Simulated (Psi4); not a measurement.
# BCl2F (dichlorofluoroborane): HSE06/6-311+G(d,p)

What is the vertical ionisation energy of BCl2F (dichlorofluoroborane) at HSE06/6-311+G**? 

Program for the calculation: Psi4 1.11.

2 further runs of the same task are left out: 2 set aside as unsound or not needed.

## Step 1: The system as given

The species is BCl2F (4 atoms), meant as a singlet with charge 0. As SMILES, `FB(Cl)Cl`. The coordinates come from a PBE0-D4/def2-TZVP relaxation.

Bond lengths: F1–B2 1.310 Å, B2–Cl3 1.739 Å, B2–Cl4 1.739 Å. Angles: F1–B2–Cl3 119.3°, F1–B2–Cl4 119.3°, Cl3–B2–Cl4 121.5°.

## Step 2: Energy and gradient at HSE06/6-311+G(d,p)

Input file run.py:

```python
import numpy as np
from ase.calculators.psi4 import Psi4
from ase import Atoms

mol = Atoms(['F', 'B', 'Cl', 'Cl'], positions=[
    [0.114370, -1.165320, -0.781190],
    [0.007910, -0.080610, -0.054040],
    [-1.549540, 0.373780, 0.571420],
    [1.427260, 0.872140, 0.263810],
])
calc = Psi4(atoms=mol, method='hse06', basis='6-311+G**', memory='2200MB', num_threads=1, charge=0, multiplicity=1, label='bcl2f')
calc.psi4.set_options({'puream': True, 'e_convergence': 1e-09, 'd_convergence': 1e-08, 'scf_type': 'pk', 'dft_radial_points': 99, 'dft_spherical_points': 590})
mol.calc = calc

forces = mol.get_forces()
print(f'energy: {mol.get_potential_energy():.6f} eV')
print('forces / eV A^-1')
print(np.round(forces, 5))
```

Command:

```
$ python run.py
```

bcl2f.dat (excerpt; [...] marks lines left out):

```text
[...]
  Running in c1 symmetry.
[...]
  Nuclear repulsion =  181.669072785720459
[...]
  Multiplicity = 1
[...]
  Nalpha       = 24
  Nbeta        = 24
[...]
    Number of basis functions: 104
[...]
   @RKS iter   1: -1044.82933826885051   -1.43743e-01   4.62604e-03 DIIS/ADIIS
[...]
   @RKS iter  10: -1044.91040985000018   -9.54969e-12   6.57291e-09 DIIS
[...]
    Orbital Energies [Eh]
    ---------------------
    Doubly Occupied:
       1A   -101.743744     2A   -101.743743     3A    -24.801388
       4A     -9.549418     5A     -9.549393     6A     -7.282080
       7A     -7.282079     8A     -7.276717     9A     -7.276716
      10A     -7.274932    11A     -7.274931    12A     -6.931786
      13A     -1.278139    14A     -0.893646    15A     -0.862720
      16A     -0.598706    17A     -0.521352    18A     -0.507363
      19A     -0.503346    20A     -0.411603    21A     -0.383547
      22A     -0.369268    23A     -0.351711    24A     -0.334262
[...]
  @RKS Final Energy: -1044.91040985000018
   => Energetics <=
    Nuclear Repulsion Energy =            181.6690727857204593
    One-Electron Energy =               -1804.5033239118756683
    Two-Electron Energy =                 632.0872019667685890
    DFT Exchange-Correlation Energy =     -54.1633606906135370
    Empirical Dispersion Energy =           0.0000000000000000
    VV10 Nonlocal Energy =                  0.0000000000000000
    Total Energy =                      -1044.9104098500001783
[...]
 Multipole Moments:
 ------------------------------------------------------------------------------------
     Multipole            Electronic (a.u.)      Nuclear  (a.u.)        Total (a.u.)
 ------------------------------------------------------------------------------------
 L = 1.  Multiply by 2.5417464519 to convert [e a0] to [Debye]
 Dipole X            :          0.0700759           -0.0786930           -0.0086170
 Dipole Y            :         -0.7140280            0.8018151            0.0877871
 Dipole Z            :         -0.4786675            0.5375133            0.0588458
 Magnitude           :                                                    0.1060361
[...]
  -Total Gradient:
     Atom            X                  Y                   Z
    ------   -----------------  -----------------  -----------------
       1       -0.000359693223     0.003670354311     0.002460709666
       2        0.000294365996    -0.002998365607    -0.002010900453
       3        0.001589397210    -0.000077743396    -0.000387309325
       4       -0.001523546131    -0.000599581754    -0.000066076420
[...]
```

On the terminal:

```text
energy: -28433.460523 eV
forces / eV A^-1
[[ 0.0185  -0.18874 -0.12653]
 [-0.01514  0.15418  0.1034 ]
 [-0.08173  0.004    0.01992]
 [ 0.07834  0.03083  0.0034 ]]
```

Wall time 23 s (1 thread of Intel Xeon 6975P-C (Granite Rapids), shared host); peak memory 1.1 GiB.

## Step 3: The doublet cation

Input file run.py:

```python
import psi4

psi4.set_memory('2200 MB')
psi4.set_num_threads(1)
psi4.core.set_output_file('psi4.out', False)

mol = psi4.geometry("""
1 2
F
B 1 1.31022
Cl 2 1.73877 1 119.25945
Cl 2 1.738768 1 119.25911 3 179.99951
symmetry c1
no_reorient
no_com
""")

options = {'basis': '6-311+G**', 'reference': 'uks', 'puream': True, 'e_convergence': 1e-09, 'd_convergence': 1e-08, 'scf_type': 'pk', 'dft_radial_points': 99, 'dft_spherical_points': 590, 'maxiter': 100}
psi4.set_options(options)

e_tot, wfn = psi4.gradient("HSE06", return_wfn=True)
psi4.oeprop(wfn, "QUADRUPOLE", "MULLIKEN_CHARGES", "LOWDIN_CHARGES", title="HSE06")
print('gradient / Eh bohr^-1')
print(e_tot.np.round(6))
print(f'energy = {wfn.energy():.10f} Eh')
for k, v in sorted(psi4.core.scalar_variables().items()):
    print(f'{k:45s} {v:18.10f}')
```

Command:

```
$ python run.py
```

psi4.out (excerpt; [...] marks lines left out):

```text
[...]
  Running in c1 symmetry.
[...]
  Nuclear repulsion =  181.669089852411787
[...]
  Multiplicity = 2
[...]
  Nalpha       = 24
  Nbeta        = 23
[...]
    Number of basis functions: 104
[...]
   @UKS iter   1: -1044.41402275095516    2.71573e-01   3.97800e-03 ADIIS/DIIS
[...]
   @UKS iter  14: -1044.47270731437834   -6.82121e-12   5.36667e-09 DIIS
[...]
   @S^2 Observed:                7.549048936E-01
[...]
  @UKS Final Energy: -1044.47270731437834
   => Energetics <=
    Nuclear Repulsion Energy =            181.6690898524117870
    One-Electron Energy =               -1791.4234923131023152
    Two-Electron Energy =                 619.1485776570466442
    DFT Exchange-Correlation Energy =     -53.8668825107344418
    Empirical Dispersion Energy =           0.0000000000000000
    VV10 Nonlocal Energy =                  0.0000000000000000
    Total Energy =                      -1044.4727073143783400
[...]
  -Total Gradient:
     Atom            X                  Y                   Z
    ------   -----------------  -----------------  -----------------
       1        0.000000261814     0.000000425481    -0.021815251401
       2       -0.000000504994     0.000000485898     0.042717336019
       3        0.000000102042    -0.004656133774    -0.010453249830
       4        0.000000141867     0.004655222633    -0.010454135083
[...]
 Multipole Moments:
 ------------------------------------------------------------------------------------
     Multipole            Electronic (a.u.)      Nuclear  (a.u.)        Total (a.u.)
 ------------------------------------------------------------------------------------
 L = 1.  Multiply by 2.5417464519 to convert [e a0] to [Debye]
 Dipole X            :         -0.0000066            0.0000050           -0.0000015
 Dipole Y            :         -0.0000005            0.0000013            0.0000008
 Dipole Z            :         -0.3071920            0.9685145            0.6613225
 Magnitude           :                                                    0.6613225
 L = 2.  Multiply by 1.3450342976 to convert [e a0^2] to [Debye ang]
 Quadrupole XX       :        -23.3991128            0.0000000          -23.3991128
 Quadrupole XY       :         -0.0011589            0.0011947            0.0000358
[...]
```

The script printed:

```text
gradient / Eh bohr^-1
[[ 0.0000e+00  0.0000e+00 -2.1815e-02]
 [-1.0000e-06  0.0000e+00  4.2717e-02]
 [ 0.0000e+00 -4.6560e-03 -1.0453e-02]
 [ 0.0000e+00  4.6550e-03 -1.0454e-02]]
energy = -1044.4727073144 Eh
CURRENT ENERGY                                  -1044.4727073144
CURRENT REFERENCE ENERGY                        -1044.4727073144
DD SOLVATION ENERGY                                 0.0000000000
DFT FUNCTIONAL TOTAL ENERGY                     -1044.4727073144
DFT TOTAL ENERGY                                -1044.4727073144
DFT VV10 ENERGY                                     0.0000000000
DFT XC ENERGY                                     -53.8668825107
GRID ELECTRONS ALPHA                               23.9999999626
GRID ELECTRONS BETA                                22.9999999610
GRID ELECTRONS TOTAL                               46.9999999236
NUCLEAR REPULSION ENERGY                          181.6690898524
ONE-ELECTRON ENERGY                             -1791.4234923131
PCM POLARIZATION ENERGY                             0.0000000000
PE ENERGY                                           0.0000000000
SCF ITERATION ENERGY                            -1044.4727073144
SCF ITERATIONS                                     14.0000000000
SCF TOTAL ENERGY                                -1044.4727073144
TWO-ELECTRON ENERGY                               619.1485776570
XC GRID RADIAL POINTS                              99.0000000000
XC GRID SPHERICAL POINTS                          590.0000000000
XC GRID TOTAL POINTS                           227164.0000000000
```

Wall time 31 s (1 thread of Intel Xeon 6975P-C (Granite Rapids), shared host); peak memory 1.1 GiB.

## Step 4: What came out

At HSE06/6-311+G**:

| quantity | value |
| --- | --- |
| singlet BCl2F: total energy | -1044.91041 Eh |
| singlet BCl2F: dipole moment | 0.27 D |
| singlet BCl2F: HOMO energy | -9.10 eV |
| singlet BCl2F: LUMO energy | -1.49 eV |
| singlet BCl2F: HOMO–LUMO gap | 7.60 eV |
| singlet BCl2F: largest force on an atom | 0.228 eV/Å |
| doublet cation: total energy | -1044.47271 Eh |
| doublet cation: HOMO energy (highest over α and β) | -16.29 eV |
| doublet cation: LUMO energy (lowest over α and β) | -14.73 eV |
| doublet cation: ⟨S²⟩ | 0.755 |
| doublet cation: largest force on an atom | 2.197 eV/Å |
| vertical ionisation energy (to the doublet cation) | 11.910 eV |

What this shows: The vertical ionisation energy comes to 11.91 eV (275 kcal/mol). −ε(HOMO) before ionisation, 9.10 eV, is 2.81 eV below this ionisation energy.
